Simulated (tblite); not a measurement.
**GFN1-xTB run of H4AsPO (SMILES PO[AsH2])**

What is the electronic atomisation energy of H4AsPO at GFN1-xTB? 

The calculation is run with tblite 0.8.0.

20 further runs of the same task are left out: 20 set aside as unsound or not needed.

### 1 The system as given

The species is H4AsPO (7 atoms), meant as a singlet with charge 0. As SMILES, `PO[AsH2]`. The shape was relaxed beforehand at GFN1-xTB. This is one conformer, not always the lowest.

Bond lengths: P1–O2 1.672 Å, O2–As3 1.838 Å, P1–H4 1.411 Å, P1–H5 1.410 Å, As3–H6 1.493 Å, As3–H7 1.492 Å. Angles: P1–O2–As3 141.7°, O2–P1–H4 94.2°, O2–P1–H5 93.4°, O2–As3–H6 91.7°, O2–As3–H7 91.1°, H4–P1–H5 91.3°, H6–As3–H7 90.9°.

### 2 Vibrational wavenumbers at GFN1-xTB

The input, input.xyz:

```xyz
7
start geometry
P     -1.113314     0.903878    -0.986911
O      0.005632     0.061346    -0.073542
As     1.243854     0.293071     1.264296
H     -2.177054     0.028646    -0.681495
H     -0.817624     0.185054    -2.163314
H      0.665696    -0.833972     2.053728
H      2.192810    -0.638022     0.587238
```

The input, run.py:

```python
import json
import numpy as np
from tblite.interface import Calculator
from tblite.interface import symbols_to_numbers
from ase.data import atomic_masses

symbols = list(map(str, np.loadtxt("input.xyz", skiprows=2, usecols=0, dtype=str, ndmin=1)))
numbers = np.array(symbols_to_numbers(symbols))
positions = np.loadtxt("input.xyz", skiprows=2, usecols=(1, 2, 3), ndmin=2) / 0.5291772

calc = Calculator("GFN1-xTB", numbers, positions, charge=0, uhf=0)
calc.set("verbosity", 0)
calc.set("accuracy", 0.01)
result = calc.singlepoint()
h = 0.005  # bohr
n = positions.size
H, D = np.zeros((n, n)), np.zeros((n, 3))
for a in range(n):
    g, d = [], []
    for sign in (1, -1):
        x = positions.ravel().copy()
        x[a] += sign * h
        calc.update(x.reshape(-1, 3))
        y = calc.singlepoint()
        g.append(y.get('gradient').ravel())
        d.append(y.get('dipole'))
    H[a], D[a] = (g[0] - g[1]) / (2 * h), (d[0] - d[1]) / (2 * h)
mass = np.repeat(atomic_masses[numbers], 3)
H = (H + H.T) / 2 / np.sqrt(np.outer(mass, mass))
# project out translations and rotations
com = positions - atomic_masses[numbers] @ positions / atomic_masses[numbers].sum()
T = [np.tile(v, len(numbers)) for v in np.eye(3)] + [np.cross(com, v).ravel() for v in np.eye(3)]
U, sv, _ = np.linalg.svd((np.array(T) * np.sqrt(mass)).T)
Q = U[:, (sv > 1e-3 * sv.max()).sum():]
w, V = np.linalg.eigh(Q.T @ H @ Q)
freq = np.sign(w) * np.sqrt(np.abs(w)) * 5140.487
inten = (((Q @ V).T / np.sqrt(mass)) @ D) ** 2
inten = inten.sum(axis=1) * 974.88
print(f"E = {result.get('energy'):.8f} Eh, max gradient {np.abs(result.get('gradient')).max():.2e} Eh/bohr")
print("mode   frequency/cm^-1   IR/(km/mol)")
for i, (v, s) in enumerate(zip(freq, inten), 1):
    print(f"{i:4d} {v:14.2f} {s:14.3f}")
zpe = freq[freq > 0].sum() / 2 / 219474.63
print(f"imaginary modes: {(freq < -10).sum()}, zero-point energy {zpe:.6f} Eh = {zpe * 627.5095:.4f} kcal/mol")
out = {k: np.asarray(result.get(k)).tolist() for k in ("energy", "gradient", "charges", "dipole", "orbital-energies", "orbital-occupations")}
out.update(symbols=symbols, positions=(positions * 0.529177210903).tolist(), frequencies=freq.tolist(), intensities=inten.tolist(), zpe=zpe)
json.dump(out, open("results.json", "w"))
```

Started as:

```
$ python run.py
```

Standard output:

```text
E = -11.89688562 Eh, max gradient 2.82e-05 Eh/bohr
mode   frequency/cm^-1   IR/(km/mol)
   1          19.26         25.163
   2          65.98          0.130
   3          84.64         10.130
   4         394.80         30.049
   5         745.74        435.969
   6         794.94         22.504
   7         885.66        305.072
   8         897.70         16.969
   9         968.77         54.908
  10        1042.13         77.286
  11        1185.12         91.755
  12        2053.45        375.759
  13        2092.13        603.876
  14        2188.90        454.924
  15        2237.11        665.645
imaginary modes: 0, zero-point energy 0.035668 Eh = 22.3818 kcal/mol
```

Wall time 0.62 s (1 thread of Intel Xeon at 2.70GHz, shared host).

### 3 The As atom: a single-point energy at GFN1-xTB

The input, start.xyz:

```xyz
1

As     0.000000     0.000000     0.000000
```

The input, run.py:

```python
import json
import numpy as np
from ase.io import read
from tblite.ase import TBLite
from ase.units import kcal, mol as mol_
from ase.units import Debye

system = read("start.xyz")
start = system.get_positions()

system.calc = TBLite(
    method="GFN1-xTB",
    charge=0,
    multiplicity=4,
    accuracy=0.1,
    spin_polarization=1.0,
    verbosity=0,
)
print(f"E: {system.get_potential_energy() / (kcal / mol_):.6f} kcal/mol")
print(f"Dipole: {np.linalg.norm(system.get_dipole_moment()) / Debye:.4f} D")
print("Charges:", np.round(system.get_charges(), 4))
json.dump(dict(energy=system.get_potential_energy(), forces=system.get_forces().tolist(), dipole=system.get_dipole_moment().tolist(), charges=system.get_charges().tolist(),
               symbols=system.get_chemical_symbols(), start=start.tolist(), final=system.positions.tolist()), open("results.json", "w"))
```

Started as:

```
$ python run.py
```

Standard output:

```text
E: -1418.475009 kcal/mol
Dipole: 0.0000 D
Charges: [-0.]
```

It took 1.4 s on 1 thread of Intel Xeon at 2.70GHz, shared host.

### 4 The H atom: the energy at GFN1-xTB

The input, xtb_job.py:

```python
import json
import numpy as np
from ase import Atoms
from ase.units import Bohr
from tblite.ase import TBLite
from ase.units import Hartree
from ase.units import Debye

mol = Atoms(["H"], positions=Bohr * np.array([
    [0.000000, 0.000000, 0.000000],
]))
start = mol.get_positions()

mol.calc = TBLite(
    method="GFN1-xTB",
    charge=0,
    multiplicity=2,
    accuracy=0.1,
    spin_polarization=1.0,
    verbosity=0,
)
print(f"Potential energy: {mol.get_potential_energy() / Hartree:.6f} Eh")
print(f"Dipole: {np.linalg.norm(mol.get_dipole_moment()) / Debye:.4f} D")
for a, q in zip(mol, mol.get_charges()):
    print(f"{a.symbol}{a.index + 1} {q:+.4f}")
json.dump(dict(energy=mol.get_potential_energy(), forces=mol.get_forces().tolist(), dipole=mol.get_dipole_moment().tolist(), charges=mol.get_charges().tolist(),
               symbols=mol.get_chemical_symbols(), start=start.tolist(), final=mol.positions.tolist()), open("results.json", "w"))
```

Run the same way, it converges to -0.43724 Eh (log not shown).

### 5 The O atom: the energy at GFN1-xTB

The input, xtb_job.py:

```python
import json
import numpy as np
from tblite.interface import Calculator

symbols = ["O"]
numbers = np.array([8])
positions = np.array([  # bohr
    [0.000000, 0.000000, 0.000000],
])

calc = Calculator("GFN1-xTB", numbers, positions, charge=0, uhf=2)
calc.set("verbosity", 0)
calc.set("accuracy", 0.1)
calc.add("spin-polarization", 1.0)
result = calc.singlepoint()

print(f"Energy: {result.get('energy'):.8f} Eh")
eps = np.atleast_2d(result.get("orbital-energies")) * 27.211386
occ = np.atleast_2d(result.get("orbital-occupations"))
filled = occ.sum(axis=0) if eps.shape[0] == 1 else occ[0]
homo = np.nonzero(filled > 0.5)[0].max()
print(f"HOMO {eps[0, homo]:.4f} eV")
if homo + 1 < eps.shape[1]:
    print(f"LUMO {eps[0, homo + 1]:.4f} eV, gap {eps[0, homo + 1] - eps[0, homo]:.4f} eV")
mu = result.get("dipole") * 2.541746
print(f"Dipole moment: {np.linalg.norm(mu):.4f} D, components " + " ".join(f"{c:.4f}" for c in mu))
q = result.get("charges")
print("Charges:", " ".join(f"{s}{i + 1}={c:+.4f}" for i, (s, c) in enumerate(zip(symbols, q))))
out = {k: np.asarray(result.get(k)).tolist() for k in ("energy", "gradient", "charges", "dipole", "orbital-energies", "orbital-occupations")}
out.update(symbols=symbols, positions=(positions * 0.529177210903).tolist())
json.dump(out, open("results.json", "w"))
```

Run the same way, it converges to -4.40654 Eh (log not shown).

### 6 The P atom: the energy at GFN1-xTB

The input, calc.py:

```python
import json
import numpy as np
from ase import Atoms
from ase.units import Bohr
from tblite.ase import TBLite
from ase.units import Hartree
from ase.units import Debye

mol = Atoms(["P"], positions=Bohr * np.array([
    [0.000000, 0.000000, 0.000000],
]))
start = mol.get_positions()

mol.calc = TBLite(
    method="GFN1-xTB",
    charge=0,
    multiplicity=4,
    accuracy=0.1,
    spin_polarization=1.0,
    verbosity=0,
)
print(f"Energy: {mol.get_potential_energy() / Hartree:.6f} Eh")
print(f"Dipole: {np.linalg.norm(mol.get_dipole_moment()) / Debye:.4f} D")
for a, q in zip(mol, mol.get_charges()):
    print(f"{a.symbol}{a.index + 1} {q:+.4f}")
json.dump(dict(energy=mol.get_potential_energy(), forces=mol.get_forces().tolist(), dipole=mol.get_dipole_moment().tolist(), charges=mol.get_charges().tolist(),
               symbols=mol.get_chemical_symbols(), start=start.tolist(), final=mol.positions.tolist()), open("results.json", "w"))
```

Run the same way, it converges to -2.48848 Eh (log not shown).

### 7 Summary of results

Level: GFN1-xTB.

| quantity | value |
| --- | --- |
| molecule: total energy | -11.89689 Eh |
| molecule: dipole moment | 0.76 D |
| molecule: HOMO energy | -11.27 eV |
| molecule: LUMO energy | -6.76 eV |
| molecule: HOMO–LUMO gap | 4.51 eV |
| molecule: largest force on an atom | 0.002 eV/Å |
| molecule: lowest harmonic wavenumber | 19 cm⁻¹ |
| molecule: highest harmonic wavenumber | 2237 cm⁻¹ |
| molecule: zero-point energy | 93.6 kJ/mol |
| As atom: total energy | -2.26048 Eh |
| As atom: dipole moment | 0.00 D |
| As atom: largest force on an atom | 0.000 eV/Å |
| H atom: total energy | -0.43724 Eh |
| H atom: dipole moment | 0.00 D |
| H atom: largest force on an atom | 0.000 eV/Å |
| O atom: total energy | -4.40654 Eh |
| O atom: dipole moment | 0.00 D |
| O atom: HOMO energy (as the program lists it) | -19.40 eV |
| O atom: largest force on an atom | 0.000 eV/Å |
| P atom: total energy | -2.48848 Eh |
| P atom: dipole moment | 0.00 D |
| P atom: largest force on an atom | 0.000 eV/Å |
| electronic atomisation energy | 27.005 eV |

In words: Taking the molecule apart into free atoms costs 27.00 eV (623 kcal/mol), before zero-point energy and without spin-orbit coupling. Tight-binding and semi-empirical models aren't fitted to free atoms, so this value can be far from the true one. All 15 modes (molecule) are real, though the softest (19 cm⁻¹) is within numerical noise.
